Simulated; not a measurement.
**GaIr: one candidate structure**

Where does GaIr go from the start given, CuPt (L1_1) type (R-3m, No. 166)?

Method: DFT PBE, scalar-relativistic, plane waves, PAW.

**1. The system as given**

The structure is trigonal, space group R-3m (No. 166). Conventional cell: a = 2.686 Å, b = 2.686 Å, c = 12.833 Å, α = 90.00°, β = 90.00°, γ = 120.00°. Around Ga (site symmetry -3m) lie 6 Ir at 2.64 Å and 6 Ga at 2.69 Å. Ir (site symmetry -3m) has 6 Ga at 2.64 Å and 6 Ir at 2.69 Å as nearest neighbours.

Coordinates:

```
Ga Ir
1.0
     1.34296    0.77536    4.27757
    -1.34296    0.77536    4.27757
     0.00000   -1.55072    4.27757
Ga Ir
1 1
Cartesian
  0.0000 0.0000 0.0000
  0.0000 0.0000 6.4164
```

**2. A first look at the start**

Input file input.yaml:

```yaml
crystal:
  lattice:
    - [1.342959135, 0.7753578181, 4.277573541]
    - [-1.342959135, 0.7753578181, 4.277573541]
    - [0.0, -1.5507156361, 4.277573541]
  atoms:
    - { symbol: Ga, position: [0.0, 0.0, 0.0] }
    - { symbol: Ir, position: [0.5, 0.5, 0.5] }
basis:
  ecutwfc: 420
kpoints:
  mp_grid: { grid: [6, 6, 6] }
hamiltonian:
  xc: pbe
scf:
  occupations: { method: gaussian, width: 0.1 }
  lower_state_search: "off"
output:
  forces: true
  stress: true
  eigenvalues: true
```

Command:

```console
$ dft run input.yaml --threads 1 --pin off --max-ram 2560MiB --backend cpu --events-out ev --progress --plain --runs-dir out
```

Log, shortened:

```text
[...]
SCF converged after 6 iterations
Free energy (F): -15718.395006 eV
[...]
E sigma→0 (E₀):  -15718.392407 eV
Entropy (-TS):   -0.005198 eV (-2.599 meV/atom)
Fermi energy:    20.992037 eV
[...]
--- Forces (eV/Å), atoms counted from 1 ---
  atom   1  Ga     0.00000000     0.00000000     0.00000000
  atom   2  Ir     0.00000000     0.00000000    -0.00000000
[...]
--- Stress (GPa, compression-positive) ---
       36.262259       0.000000       0.000000
        0.000000      36.262259      -0.000000
        0.000000      -0.000000       5.591504
  P = ⅓ Tr σ = 26.0387 GPa (260.387 kbar)
--- Band table (eV; the first three rows and the last of 32) ---
  k-point 0: bands = ["-71.1157", "-27.9105", "-27.7997", "-27.7997", "5.7108", "5.8241", "5.8241", "6.1355", "6.1355", "8.2324", "14.1409", "17.9340", "17.9454", "17.9454", "20.7514", "20.7514", "24.0670", "34.9069", "34.9069"]
[...]
```

It took 1.2 s on 1 thread of Arm Neoverse V1, shared host; peak memory 0.28 GiB.

The probe gives pressure 26.0 GPa, largest force 0.00 eV/Å, gap on this mesh none (metal). Stress or forces are large, so a loose relaxation on a coarse mesh comes first.

(Part 1 of 3 ends here.)
